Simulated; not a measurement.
# TaBr4: what a guessed cell relaxes into, part 2 of 2

Aim: relax a trial structure of TaBr4 and see where it ends.

DFT PBE, scalar-relativistic, plane waves, PAW. Earlier steps stand in the parts before.

### Step 5. Relaxation on the finer mesh

The end of the coarse run is made exact in the group found at a tolerance of 0.06 Å and reduced to its primitive cell.

File input.yaml:

```yaml
crystal:
  lattice:
    - [6.615930241, 0.0, 0.0]
    - [-3.3079651205, 5.7295636584, 0.0]
    - [0.0, 0.0, 4.8590029146]
  atoms:
    - { symbol: Ta, position: [0.0, 0.0, 0.5], spin: 1.53 }
    - { symbol: Br, position: [0.5, 0.0, 0.0] }
    - { symbol: Br, position: [0.0, 0.5, 0.0] }
    - { symbol: Br, position: [0.5, 0.5, 0.0] }
    - { symbol: Br, position: [0.0, 0.0, 0.0] }
basis:
  ecutwfc: 420
kpoints:
  mp_grid: { grid: [6, 6, 8] }
hamiltonian:
  xc: pbe
scf:
  occupations: { method: gaussian, width: 0.1 }
output:
  forces: true
  stress: true
  eigenvalues: true
  populations: true
  write_density: true
  write_potential: true
  elf: true
  volumetric_format: npy
magnetization:
  spin_polarized: true
relax:
  adjacent_minimum: "off"
  f_tol: 0.01
  max_steps: 80
  cell: { stress_tol: 0.05 }
```

Started as:

```bash
> dft run input.yaml --threads 1 --pin off --max-ram 2048MiB --backend cpu --events-out ev --progress --plain --runs-dir out
```

What it wrote:

```text
Warning: RAYON_NUM_THREADS=1 ignored (pool sized by the plan → 1); use --threads N
Engine: dft, aarch64-unknown-linux-gnu
Pseudopotentials: kind: paw
Pseudopotential: Ta, paw, valence charge 13, recommended cutoff 420 eV (normal), Ta.paw
Pseudopotential: Br, paw, valence charge 7, recommended cutoff 420 eV (normal), Br.paw
Functional definition: PBE
  parameter kappa = 0.804
  parameter beta = 0.06672455060314922
  exchange = pbe_x(kappa = kappa, mu = beta*pi^2/3)
  correlation = pbe_c(beta = beta)
Crystal: 5 atoms, lattice volume = 184.187 Å³
Basis set: ecut = 420 eV, 3569 PW (Γ), exchange–correlation on 90×90×72 points (8 copies of the dense FFT grid, shifted against one another)
Bands: 27, of which v1, the nominal top of the filled ones, is band 21 counted from 1 (20 counted from 0)
Symmetry: 24 space group operations
Space group: P6/mmm (ITA 191), of the structure as read, at distance tolerance 5.7e-5 Å
Magnetic group: BNS 191.233 (UNI 1463), of the structure as read, at distance tolerance 5.7e-5 Å
k-points: 35 of 288
Non-local potential: Ta, projectors of the file, l = 0: 3, l = 1: 2, l = 2: 2, l = 3: 1
Non-local potential: Br, projectors of the file, l = 0: 2, l = 1: 2, l = 2: 2
PAW form: soft (Blöchl's): semilocal exchange-correlation on the pseudo side does not see the compensation charge
PAW one-centre angular grid: Ta, 590 points (default); XC on 64 Gauss nodes
PAW one-centre angular grid: Br, 110 points (default); XC on 64 Gauss nodes
Initial density: superposition of atomic densities (chi_scale 0.1, normalization cell, long waves kept (reshape's long-wave potential 0.03 eV rms))
Starting moments: Σ|m| = 1.53 μB on 1 of 5 sites
Initial wavefunctions: pseudopotential atomic-orbital guess
Functional: x = pbe(κ = 0.804, μ = 0.2195149727645171), c = pbe(β = 0.06672455060314922)
SCF iter   1: F=—  HF=-21059.963216 eV  |F-HF|=—  |Δ(HF+E_count)|=         —  Δρ=1.92e-2 (↑1.92e-2 ↓1.53e-2)  dr2=3.68e0  dr2_m=1.05e-1  M=2.231 μB ∫|m|=2.271 μB  β_m=0.30  ethr=3.10e-3  ⟨swp⟩=8.3  Hψ=9764  notcnv=0
Mixer restart at iter 1: flushing history
preconditioner: auto → Kerker (q_TF=auto, 2.124 Å⁻¹)  [metal: Δε(μ)=0.006 eV  Ē_g=6.096 eV  σ=0.100 eV  W_gap=0.03  n_scr=26 (ndim 8)  ℏωp=15.2 eV  f_vac=0.103  D(μ)=12.01/eV (n_scr^D=136)]
spin=Collinear: Kerker preconditioning applied to the charge; magnetization (m = ρ↑ − ρ↓) channel mixes plain (no charge-response kernel on spin).
SCF iter   2: F=—  HF=-21060.035588 eV  |F-HF|=—  |Δ(HF+E_count)|=   7.24e-2  Δρ=1.22e-2 (↑1.22e-2 ↓9.19e-3)  dr2=1.00e0  dr2_m=6.67e-2  M=2.384 μB ∫|m|=2.431 μB  β_m=0.49  ethr=3.10e-3  ⟨swp⟩=2.1  Hψ=2844  notcnv=0  defer=46
SCF iter   3: F=—  HF=-21060.098849 eV  |F-HF|=—  |Δ(HF+E_count)|=   6.33e-2  Δρ=4.27e-3 (↑4.05e-3 ↓4.27e-3)  dr2=3.80e-2  dr2_m=2.18e-2  M=2.673 μB ∫|m|=2.775 μB  β_m=0.72  ethr=2.44e-3  ⟨swp⟩=2.9  Hψ=3326  notcnv=0  defer=48
SCF iter   4: F=—  HF=-21060.235422 eV  |F-HF|=—  |Δ(HF+E_count)|=         —  Δρ=4.04e-3 (↑4.04e-3 ↓2.47e-3)  dr2=3.95e-2  dr2_m=1.36e-2  M=2.960 μB ∫|m|=3.159 μB  β_m=0.72  ethr=9.27e-5  ⟨swp⟩=2.1  Hψ=3830  notcnv=0  defer=55
Mixer restart at iter 4: flushing history
SCF iter   5: F=—  HF=-21060.244604 eV  |F-HF|=—  |Δ(HF+E_count)|=         —  Δρ=1.23e-3 (↑1.23e-3 ↓1.11e-3)  dr2=3.85e-3  dr2_m=1.85e-3  M=3.014 μB ∫|m|=3.229 μB  β_m=0.72  ethr=9.27e-5  ⟨swp⟩=2.3  Hψ=3185  notcnv=0  defer=55
Mixer restart at iter 5: flushing history
SCF iter   6: F=—  HF=-21060.245617 eV  |F-HF|=—  |Δ(HF+E_count)|=   1.01e-3  Δρ=7.42e-4 (↑7.42e-4 ↓6.91e-4)  dr2=7.56e-4  dr2_m=7.77e-4  M=3.051 μB ∫|m|=3.268 μB  β_m=0.86  ethr=9.38e-6  ⟨swp⟩=2.6  Hψ=2952  notcnv=0  defer=55
SCF iter   7: F=—  HF=-21060.247003 eV  |F-HF|=—  |Δ(HF+E_count)|=   1.39e-3  Δρ=5.97e-4 (↑5.97e-4 ↓4.36e-4)  dr2=7.60e-4  dr2_m=4.15e-4  M=3.098 μB ∫|m|=3.314 μB  β_m=0.93  ethr=1.84e-6  ⟨swp⟩=2.0  Hψ=3000  notcnv=0  defer=55
SCF iter   8: F=—  HF=-21060.247234 eV  |F-HF|=—  |Δ(HF+E_count)|=   2.32e-4  Δρ=2.95e-4 (↑2.87e-4 ↓2.95e-4)  dr2=7.46e-4  dr2_m=8.42e-5  M=3.160 μB ∫|m|=3.374 μB  β_m=0.97  ethr=1.84e-6  ⟨swp⟩=2.0  Hψ=3004  notcnv=0  defer=55
SCF iter   9: F=—  HF=-21060.247327 eV  |F-HF|=—  |Δ(HF+E_count)|=   9.31e-5  Δρ=2.41e-4 (↑2.41e-4 ↓1.30e-4)  dr2=4.95e-4  dr2_m=2.77e-5  M=3.177 μB ∫|m|=3.391 μB  β_m=0.98  ethr=1.82e-6  ⟨swp⟩=1.9  Hψ=2448  notcnv=0  defer=55
SCF iter  10: F=—  HF=-21060.247296 eV  |F-HF|=—  |Δ(HF+E_count)|=   3.17e-5  Δρ=4.89e-5 (↑4.89e-5 ↓2.02e-5)  dr2=2.28e-5  dr2_m=8.12e-7  M=3.181 μB ∫|m|=3.395 μB  β_m=0.99  ethr=1.21e-6  ⟨swp⟩=1.0  Hψ=1890  notcnv=0  defer=55
SCF iter  11: F=—  HF=-21060.247244 eV  |F-HF|=—  |Δ(HF+E_count)|=   5.18e-5  Δρ=1.30e-5 (↑1.30e-5 ↓6.15e-6)  dr2=1.72e-6  dr2_m=5.48e-8  M=3.180 μB ∫|m|=3.395 μB  β_m=1.00  ethr=5.57e-8  ⟨swp⟩=2.1  Hψ=2472  notcnv=0  defer=55
SCF iter  12: F=—  HF=-21060.247245 eV  |F-HF|=—  |Δ(HF+E_count)|=   1.05e-6  Δρ=8.41e-6 (↑8.41e-6 ↓3.42e-6)  dr2=4.25e-7  dr2_m=2.89e-8  M=3.181 μB ∫|m|=3.396 μB  β_m=1.00  ethr=4.20e-9  ⟨swp⟩=2.0  Hψ=2959  notcnv=0  defer=55
SCF iter  13: F=—  HF=-21060.247245 eV  |F-HF|=—  |Δ(HF+E_count)|=   2.21e-7  Δρ=5.42e-6 (↑5.42e-6 ↓1.57e-6)  dr2=1.20e-7  dr2_m=1.41e-8  M=3.181 μB ∫|m|=3.396 μB  β_m=1.00  ethr=1.04e-9  ⟨swp⟩=2.2  Hψ=2523  notcnv=0  defer=55
SCF iter  14: F=—  HF=-21060.247245 eV  |F-HF|=—  |Δ(HF+E_count)|=   5.30e-8  Δρ=3.73e-6 (↑3.73e-6 ↓5.62e-7)  dr2=8.35e-8  dr2_m=5.68e-9  M=3.181 μB ∫|m|=3.396 μB  β_m=0.97  ethr=2.94e-10  ⟨swp⟩=2.2  Hψ=2803  notcnv=0  defer=55
SCF iter  15: F=—  HF=-21060.247245 eV  |F-HF|=—  |Δ(HF+E_count)|=   4.18e-9  Δρ=1.25e-6 (↑1.25e-6 ↓3.76e-7)  dr2=1.31e-8  dr2_m=5.29e-10  M=3.181 μB ∫|m|=3.395 μB  β_m=0.98  ethr=2.04e-10  ⟨swp⟩=1.7  Hψ=2236  notcnv=0  defer=55
SCF iter  16: F=-21060.247245 eV  HF=-21060.247245 eV  |F-HF|=2.18e-11  |Δ(HF+E_count)|=  3.24e-10  Δρ=1.22e-7 (↑1.22e-7 ↓9.34e-8)  dr2=6.67e-11  dr2_m=1.30e-11  M=3.181 μB ∫|m|=3.395 μB  ethr=3.19e-11  ⟨swp⟩=10.5  Hψ=12112  notcnv=0
SCF 1 converged in 16 iterations: F = -21060.247245 eV  dr2 = 6.67e-11
relax step   1: F+E_penalty+E_count = -21060.24724527 eV  Δ(F+E_penalty+E_count) = +0.000e0 eV  max|allowed force component| = 2.115e-30 eV/Å  Δτ_max = 0.0000 Å  P = +0.228 GPa  Ω = 184.187 Å³  (16 SCF iters, dr2 threshold 1.00e-7 eV, accepted)
[... 17 lines left out ...]
relax step   2: F+E_penalty+E_count = -21060.25114540 eV  Δ(F+E_penalty+E_count) = -3.900e-3 eV  max|allowed force component| = 6.421e-29 eV/Å  Δτ_max = 0.0000 Å  P = +0.170 GPa  Ω = 185.509 Å³  energy of the carried Pulay correction = -1.019e-4 eV  (8 SCF iters, dr2 threshold 5.00e-7 eV, accepted)
[... 16 lines left out ...]
relax step   3: F+E_penalty+E_count = -21060.25206991 eV  Δ(F+E_penalty+E_count) = -9.245e-4 eV  max|allowed force component| = 2.325e-29 eV/Å  Δτ_max = 0.0000 Å  P = +0.020 GPa  Ω = 187.048 Å³  energy of the carried Pulay correction = -2.213e-4 eV  (9 SCF iters, dr2 threshold 1.11e-7 eV, accepted)
[... 14 lines left out ...]
relax step   4: F+E_penalty+E_count = -21060.25228892 eV  Δ(F+E_penalty+E_count) = -2.190e-4 eV  max|allowed force component| = 2.503e-29 eV/Å  Δτ_max = 0.0000 Å  P = +0.020 GPa  Ω = 187.048 Å³  stress off target by 2.82e-2 GPa  SCF on the basis re-selected at this cell (its energy is not comparable with the rows above)  (9 SCF iters)
basis re-selected at this cell: Δ(F+E_penalty+E_count) = -2.190e-4 eV, ΔP = -0.000 GPa vs the last step (what re-selecting the basis moved, of the pressure what is left beyond the Pulay correction that the steps carried, after the strain that the cell walked since its last selection, with what the two solves' SCF thresholds leave and, on support functions, any second-order correction that the steps lacked; it is no measure of the basis error at this ecutwfc). This SCF's stress stands 2.82e-2 GPa from its target on what of the cell is left free (relax.cell.stress_tol is 5.00e-2 GPa) and its largest allowed force component is 2.50e-29 eV/Å (relax.f_tol is 1.00e-2 eV/Å): within both
SCF converged after 9 iterations
Magnetization: 3.1985 μB (22.0993 up, 18.9007 down)
Absolute magnetization: 3.4054 μB (∫|ρ↑−ρ↓|, with the PAW one-centre terms)
Spin contamination: 0.0936 ħ² per cell (⟨S²⟩ above its minimum at these occupations)
Per-site moments (μB) at R_I (Å): [(1.3915144809077389, 1.0002065273433585), (0.12494739928610807, 1.376438730432515), (0.12494739928610865, 1.3764387304325152), (0.12494739928610835, 1.376438730432515), (-0.07088559449251311, 1.0002065273433585)]
Free energy (F): -21060.252289 eV
Harris-Foulkes:  -21060.252289 eV  (|F-HF|=3.64e-12)
Internal energy: -21060.201152 eV  (E = F + TS)
E sigma→0 (E₀):  -21060.226720 eV
Entropy (-TS):   -0.051137 eV (-10.227 meV/atom)
Fermi energy:    2.627386 eV
--- Per-component energies (eV) ---
  E_band       = -415.583800
  E_kinetic    = 891.306405
  E_local      = -2444.294584  (includes V_loc(G=0)·N_el)
  E_nonlocal   = 295.166847
  E_hartree    = 803.768546
  E_xc         = -1267.131587
  E_vxc        = -606.258851  (∫ρ·V_xc dr)
  E_paw        = -17383.405411  (= ΣΔE_a)
  E_vpaw       = -159.040818  (= ΣTr[D̂ρ^β])
  E_aug_tail   = 0.000139  (compensation charges beyond the density's cutoff)
  E_ewald      = -1955.611507
  E_smearing   = -0.051137  (= −TS)
  E_closure    = 0.000000  (closes the sum)
  Σ components = -21060.252289   (vs F -21060.252289, Δ=0.00e0)
--- Forces (eV/Å), atoms counted from 1 ---
  atom   1  Ta     0.00000000     0.00000000     0.00000000
  atom   2  Br     0.00000000     0.00000000     0.00000000
  atom   3  Br    -0.00000000    -0.00000000     0.00000000
  atom   4  Br    -0.00000000     0.00000000     0.00000000
  atom   5  Br     0.00000000     0.00000000     0.00000000
  max |Σ_I F_I| component: 4.31e-29 eV/Å
--- Stress (GPa, compression-positive) ---
        0.016448      -0.000000       0.000000
       -0.000000       0.016448       0.000000
        0.000000       0.000000       0.028221
  P = ⅓ Tr σ = 0.0204 GPa (0.204 kbar)
--- Band table (eV; the first three rows and the last of 70) ---
  k-point 0 ↑: bands = ["-66.6548", "-33.4362", "-33.2653", "-33.2653", "-14.2359", "-11.5198", "-10.8290", "-10.8290", "-2.3210", "-2.3192", "-2.3192", "-1.0966", "0.8380", "1.3734", "1.3734", "1.6236", "1.6307", "1.6307", "1.7684", "1.7684", "2.2624", "2.4116", "2.4116", "2.9981", "2.9981", "3.9838", "8.1316"]
[... 3 lines left out ...]
--- Relaxed structure (3 steps of the walk, 3 accepted, 1 SCFs on fresh bases) ---
  F+E_penalty+E_count = -21060.25228892 eV   max|allowed force component| = 2.503e-29 eV/Å   (the final SCF, on the basis selected at the relaxed cell)
  cell:  # Å, volume = 187.0476 Å³
    - [6.673642329369771, 0.0, 0.0]
    - [-3.3368211646848853, 5.779543793005377, 0.0]
    - [0.0, 0.0, 4.84948619317992]
  atoms:
    - { symbol: Ta, position: [-1.8652668713416213e-36, 5.602317090844039e-37, 0.5] }
    - { symbol: Br, position: [0.5, -9.243823199892659e-36, 0.0] }
    - { symbol: Br, position: [5.551115123125783e-17, 0.5000000000000001, 0.0] }
    - { symbol: Br, position: [0.5, 0.5000000000000001, 0.0] }
    - { symbol: Br, position: [3.6020052493012514e-37, 2.661100618150917e-36, 0.0] }
--- Löwdin populations: 5 sites ---
  site symbol       q [e]    m [muB]
     0     Ta     12.2993     2.8969
     1     Br      7.2501     0.1261
     2     Br      7.2501     0.1261
     3     Br      7.2501     0.1261
     4     Br      6.7882    -0.1172
  spilling = 0.003954 (of n_electrons = 41.000000)
```

Wall time 91 s (1 thread of Arm Neoverse V2, shared host); peak memory 0.6 GiB.

Relaxation path:

| step | E - E(step 1) (eV/cell) | largest force component (eV/Å) | pressure (GPa) | volume (Å³) |
| --- | --- | --- | --- | --- |
| 1 | 0.0000 | 0.0000 | 0.23 | 184.19 |
| 2 | -0.0039 | 0.0000 | 0.17 | 185.51 |
| 3 | -0.0048 | 0.0000 | 0.02 | 187.05 |
| 4 | -0.0050 | 0.0000 | 0.02 | 187.05 |

Step 1 is the start. Step 4 repeats the geometry before it on a plane-wave basis chosen anew for that cell, so its energy need not be comparable with the rows above.

|  | before | after | change |
| --- | --- | --- | --- |
| a (Å) | 6.616 | 6.674 | +0.9 % |
| b (Å) | 6.616 | 6.674 | +0.9 % |
| c (Å) | 4.859 | 4.849 | -0.2 % |
| volume (Å³/atom) | 36.84 | 37.41 | +1.6 % |
| shortest distance (Å) | 2.430 | 2.425 | -0.2 % |
| space group (0.01 Å) | P6/mmm | P6/mmm | same |

The run keeps the 24 symmetry operations of the start, so it could not have lowered the symmetry.

Site by site:

| atom | moment in the atom's sphere (μB) | Löwdin electrons |
| --- | --- | --- |
| Ta1 | 1.39 | 12.30 |
| Br2 | 0.12 | 7.25 |
| Br3 | 0.12 | 7.25 |
| Br4 | 0.12 | 7.25 |
| Br5 | -0.07 | 6.79 |

The Löwdin counts miss 0.16 of the 41 electrons, which the atomic orbitals do not span, so they are no charges.

Density in a lattice plane of the grid's cell (edges 6.67 and 4.85 Å, at 0.000 of the third edge), which holds Ta and Br.

Values in e/Å³, 8 rows by 12 columns:
```
1.20 0.98 0.25 0.08 0.25 0.95 1.19 0.95 0.25 0.08 0.25 0.98
0.59 0.37 0.12 0.05 0.07 0.20 0.30 0.20 0.07 0.05 0.12 0.37
3.39 1.52 0.20 0.05 0.02 0.03 0.04 0.03 0.02 0.05 0.20 1.52
3.30 3.62 0.39 0.06 0.02 0.01 0.01 0.01 0.02 0.06 0.39 3.62
3.39 1.52 0.20 0.05 0.02 0.03 0.04 0.03 0.02 0.05 0.20 1.52
0.59 0.37 0.12 0.05 0.07 0.20 0.30 0.20 0.07 0.05 0.12 0.37
1.20 0.98 0.25 0.08 0.25 0.95 1.19 0.95 0.25 0.08 0.25 0.98
0.07 1.09 0.40 0.11 0.43 1.12 0.08 1.12 0.43 0.11 0.40 1.09
```
Columns run along the first of these edges and rows up along the second, over one cell in 12 and 8 even steps from the bottom left corner. Atoms in the plane (fractional): Ta at (1.00, 0.50), Br at (0.50, 0.00), Br at (0.00, 0.00).

ELF in the same plane.

Ten even steps from ' ' (0.01) to '@' (0.90):
```
  --%%@@##::  --%%@@%%--..--%%@@%%--  ::##@@%%--
%%%%@@%%**::  ::##@@@@@@@@@@@@@@##::  ::**%%@@%%
######**==..  ..++%%@@@@@@@@@@%%++..  ..==**####
::::..::::..    ::++##%%%%%%##++::    ..::::..::
##**==::::::..    ..--==++==--..    ..::::::==**
==**##**==----..                  ..----==**##**
  --####======::                  ::======####--
==**##**==----..                  ..----==**##**
##**==::::::..    ..--==++==--..    ..::::::==**
::::..::::..    ::++##%%%%%%##++::    ..::::..::
######**==..  ..++%%@@@@@@@@@@%%++..  ..==**####
%%%%@@%%**::  ::##@@@@@@@@@@@@@@##::  ::**%%@@%%
  --%%@@##::  --%%@@%%--..--%%@@%%--  ::##@@%%--
    **@@%%::..==%%@@**      **@@%%==..::%%@@**  
```
Columns run along the first of these edges and rows up along the second, over one cell in 24 and 14 even steps from the bottom left corner. Atoms in the plane (fractional): Ta at (1.00, 0.50), Br at (0.50, 0.00), Br at (0.00, 0.00).

Both are smooth fields of the valence electrons: close to the nuclei they are not physical.

Spin density (up less down) in a lattice plane of the grid's cell (edges 6.67 and 4.85 Å, at 0.000 of the third edge), which holds Ta and Br.

Ten even steps from ' ' (-0.03 e/Å³) to '@' (0.35 e/Å³):
```
                                                
                                                
............                          ..........
::::::::......                      ......::::::
%%##**==--::....                  ....::--==**##
%%%%@@%%++--......              ......--++%%@@%%
##++@@@@**--::....              ....::--**@@@@++
%%%%@@%%++--......              ......--++%%@@%%
%%##**==--::....                  ....::--==**##
::::::::......                      ......::::::
............                          ..........
                                                
                                                
..                                              
```
Columns run along the first of these edges and rows up along the second, over one cell in 24 and 14 even steps from the bottom left corner. Atoms in the plane (fractional): Ta at (1.00, 0.50), Br at (0.50, 0.00), Br at (0.00, 0.00).

The highest ELF values outside the cores: 0.91 beside Br, off the lines to its neighbours, 0.9 Å from Br; 0.91 in the shell around Br, 0.9 Å from Br.

### Step 6. Summary of results

The summary covers parts 1 to 2. Changes of volume or cell count from the first structure of part 1.

| quantity | value |
| --- | --- |
| symmetry at the end (tolerance 0.05 Å) | space group P6/mmm (No. 191) |
| conventional cell | a = 6.674 Å, b = 6.674 Å, c = 4.849 Å, α = 90.00°, β = 90.00°, γ = 120.00° |
| volume | 37.41 Å³/atom |
| energy over the elements | +0.95 eV/atom |
| gap on the mesh | none (metal) |
| total moment | 3.20 μB/cell |

What this shows: The space group P6/mmm (No. 191) is kept, and the volume per atom grows by 5.3 % from the first guess. With a positive formation energy it can't be a ground state. No finished test with a distortion of lower symmetry is shown, so the end may be a saddle point. The runs treat Ta without spin-orbit coupling. An odd count of electrons in a cell without spin polarisation forces a partly filled band, so those cells are metals by count; spin or a larger cell could change that. Other magnetic orders were not searched.
